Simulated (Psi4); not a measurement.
# SbH2I (SMILES [H][Sb]([H])[I]) at HF/def2-SVP (core potential)

What is the vertical singlet–triplet gap of SbH2I at HF/def2-SVP (core potential)? 

Program for the calculation: Psi4 1.11.

1 further run of the same task is left out (set aside as unsound or not needed).

## Step 1: The system as given

The species is SbH2I (4 atoms), meant as a singlet with charge 0. SMILES: `[H][Sb]([H])[I]`. The shape comes from GFN2-xTB, which is rough for such elements, and wasn't checked as a minimum.

Bond lengths: Sb1–I4 2.695 Å, Sb1–H2 1.703 Å, Sb1–H3 1.702 Å. Angles: H2–Sb1–I4 90.5°, H3–Sb1–I4 90.6°, H2–Sb1–H3 88.0°.

## Step 2: A single-point energy at HF/def2-SVP (core potential)

job.inp

```
memory 1600 MB

molecule {
  0 1
  Sb     0.103120     0.190920     0.878310
  H      1.480610     0.166700    -0.122450
  H     -0.544890     1.386340    -0.146150
  I     -1.038840    -1.743960    -0.609710
  units angstrom
  symmetry c1
}

set {
  basis def2-SVP
  puream true
  e_convergence 1e-09
  d_convergence 1e-08
  scf_type pk
}

e_tot, wfn = energy("scf", return_wfn=True)
oeprop(wfn, "WIBERG_LOWDIN_INDICES", "LOWDIN_CHARGES", "MULLIKEN_CHARGES", title="SCF")
print_variables()
```

The run is started by

```bash
$ psi4 -i job.inp -o job.out -n 1
```

job.out:

```text
[...]
    !!!  WARNING: ECP capability is in beta. Please check occupations closely.  !!!
[...]
  Running in c1 symmetry.
[...]
  Nuclear repulsion =  135.698030044243723
[...]
  Multiplicity = 1
[...]
  Nalpha       = 25
  Nbeta        = 25
[...]
    Number of basis functions: 62
[...]
   @RHF iter   1:  -536.95827458650012   -5.36959e+00   6.99256e-03 DIIS/ADIIS
[...]
   @RHF iter  12:  -537.08870952454504   -3.41061e-12   4.79209e-09 DIIS
[...]
    Orbital Energies [Eh]
    ---------------------
    Doubly Occupied:
       1A     -7.723133     2A     -6.559333     3A     -5.578423
       4A     -5.568128     5A     -5.567757     6A     -4.631882
       7A     -4.627724     8A     -4.622935     9A     -2.273314
      10A     -2.269217    11A     -2.268844    12A     -2.258360
      13A     -2.258355    14A     -1.662956    15A     -1.660524
      16A     -1.655219    17A     -1.654171    18A     -1.649273
      19A     -0.894674    20A     -0.739294    21A     -0.486380
      22A     -0.447840    23A     -0.396657    24A     -0.363963
      25A     -0.346466
[...]
  @RHF Final Energy:  -537.08870952454504
   => Energetics <=
    Nuclear Repulsion Energy =            135.6980300442437226
    One-Electron Energy =               -1209.2438374750900039
    Two-Electron Energy =                 536.4570979063012146
    Total Energy =                       -537.0887095245450382
[...]
 Multipole Moments:
 ------------------------------------------------------------------------------------
     Multipole            Electronic (a.u.)      Nuclear  (a.u.)        Total (a.u.)
 ------------------------------------------------------------------------------------
 L = 1.  Multiply by 2.5417464519 to convert [e a0] to [Debye]
 Dipole X            :         -1.5430489            1.9610286            0.4179796
 Dipole Y            :         -2.5155712            3.2249229            0.7093516
 Dipole Z            :          2.5052836           -1.9338011            0.5714825
 Magnitude           :                                                    1.0022370
[...]
  Mulliken Charges: (a.u.)
   Center  Symbol    Alpha    Beta     Spin     Total
       1    SB    11.28266 11.28266  0.00000  0.43469
       2     H     0.53903  0.53903  0.00000 -0.07806
       3     H     0.53913  0.53913  0.00000 -0.07826
       4     I    12.63918 12.63918  0.00000 -0.27836
   Total alpha = 25.00000, Total beta = 25.00000, Total charge =  0.00000
  Lowdin Charges: (a.u.)
   Center  Symbol    Alpha    Beta     Spin     Total
       1    SB    11.32620 11.32620  0.00000  0.34761
       2     H     0.54826  0.54826  0.00000 -0.09653
[...]
```

Wall time 1.9 s (1 thread of Intel Xeon 6975P-C (Granite Rapids), shared host); peak memory 0.22 GiB.

## Step 3: The triplet: energy and gradient at UHF/def2-SVP (core potential)

job.in

```
memory 1600 mb

molecule geom {
  0 3
  Sb     0.103120     0.190920     0.878310
  H      1.480610     0.166700    -0.122450
  H     -0.544890     1.386340    -0.146150
  I     -1.038840    -1.743960    -0.609710
  symmetry c1
  no_reorient
  no_com
}

set basis def2-SVP
set reference uhf
set puream true
set e_convergence 1e-09
set d_convergence 1e-08
set scf_type pk
set maxiter 200

e_tot, wfn = gradient("hf", return_wfn=True)
oeprop(wfn, "MAYER_INDICES", "DIPOLE", "LOWDIN_CHARGES", title="HF")
```

The run is started by

```bash
$ psi4 job.in job.out -n 1
```

job.out:

```text
[...]
    !!!  WARNING: ECP capability is in beta. Please check occupations closely.  !!!
[...]
  Running in c1 symmetry.
[...]
  Nuclear repulsion =  135.698030044243723
[...]
  Multiplicity = 3
[...]
  Nalpha       = 26
  Nbeta        = 24
[...]
    Number of basis functions: 62
[...]
   @UHF iter   1:  -536.81134405110458   -5.26710e+00   7.20501e-03 DIIS/ADIIS
[...]
   @UHF iter  26:  -536.96237503064947    5.68434e-13   7.95975e-09 DIIS
[...]
   @S^2 Observed:                2.015725300E+00
[...]
    Orbital Energies [Eh]
    ---------------------
    Alpha Occupied:
       1A     -7.759016     2A     -6.538272     3A     -5.619083
       4A     -5.602671     5A     -5.598802     6A     -4.611391
       7A     -4.604951     8A     -4.602685     9A     -2.310213
      10A     -2.307532    11A     -2.303591    12A     -2.290720
      13A     -2.290665    14A     -1.640673    15A     -1.638463
      16A     -1.634693    17A     -1.633549    18A     -1.629755
      19A     -0.948134    20A     -0.762693    21A     -0.495359
      22A     -0.480265    23A     -0.443870    24A     -0.397441
      25A     -0.395092    26A     -0.219276
    Alpha Virtual:
[...]
  @UHF Final Energy:  -536.96237503064947
   => Energetics <=
    Nuclear Repulsion Energy =            135.6980300442437226
    One-Electron Energy =               -1208.8920511307060224
    Two-Electron Energy =                 536.2316460558128028
    Total Energy =                       -536.9623750306494685
  UHF NO Occupations:
  HONO-2 :   24  A 1.9967910
  HONO-1 :   25  A 1.0000000
[...]
  -Total Gradient:
     Atom            X                  Y                   Z
    ------   -----------------  -----------------  -----------------
       1       -0.042457966785    -0.071214803506    -0.027696322857
       2       -0.002330810136     0.005111365314    -0.009975227994
       3        0.005827901403     0.000172769899    -0.009823413457
       4        0.038960875518     0.065930668292     0.047494964308
[...]
 Multipole Moments:
 ------------------------------------------------------------------------------------
     Multipole            Electronic (a.u.)      Nuclear  (a.u.)        Total (a.u.)
 ------------------------------------------------------------------------------------
 L = 1.  Multiply by 2.5417464519 to convert [e a0] to [Debye]
 Dipole X            :         42.8211367          -42.8278458           -0.0067091
 Dipole Y            :         71.1492635          -71.1572593           -0.0079958
 Dipole Z            :         -8.7655443            8.8623998            0.0968555
 Magnitude           :                                                    0.0974163
[...]
```

It took 4.5 s on 1 thread of Intel Xeon 6975P-C (Granite Rapids), shared host; peak memory 0.22 GiB.

## Step 4: Outcome

Level: HF/def2-SVP (core potential).

| quantity | value |
| --- | --- |
| singlet: total energy | -537.08871 Eh |
| singlet: dipole moment | 2.55 D |
| singlet: HOMO energy | -9.43 eV |
| singlet: LUMO energy | 1.06 eV |
| singlet: HOMO–LUMO gap | 10.49 eV |
| triplet: total energy | -536.96238 Eh |
| triplet: dipole moment | 0.25 D |
| triplet: HOMO energy (highest over α and β) | -5.97 eV |
| triplet: LUMO energy (lowest over α and β) | -2.20 eV |
| triplet: ⟨S²⟩ | 2.016 |
| triplet: largest force on an atom | 4.634 eV/Å |
| vertical energy of the triplet above the singlet | 3.438 eV |

**Reading.** At this shape the triplet lies 3.44 eV (79 kcal/mol) above the singlet.
